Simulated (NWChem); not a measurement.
# Correlation energy of bromotrifluoromethane (CBrF3)

SMILES: FC(F)(F)Br
```xyz
5

F      1.2957    -0.5533     1.0725
C      0.8140     0.0419     0.0000
F      1.2957    -0.5533    -1.0725
F      1.2001     1.3019     0.0000
Br    -1.1145    -0.0574     0.0000
```
Charge 0, spin multiplicity 1.

Everything below was run with NWChem. All single points use one geometry, from PBE0/def2-SVP, a minimum by its harmonic frequencies.

Basis set: def2-SVP. Each correlation energy counts from its own Hartree-Fock reference.

The Hamiltonian is non-relativistic. The correlated methods keep 13 core orbitals frozen. Coupled-cluster values serve here as a point of comparison, not as the truth.

### Question
One of these methods gave a correlation energy of -920.0 mHa. Which?
(A) MP2
(B) SCS-MP2
(C) CCSD
(D) CCSD+T(CCSD)

### Answer
C, CCSD. The others give -863.7 (SCS-MP2), -911.0 (MP2), -941.5 (CCSD+T(CCSD)).
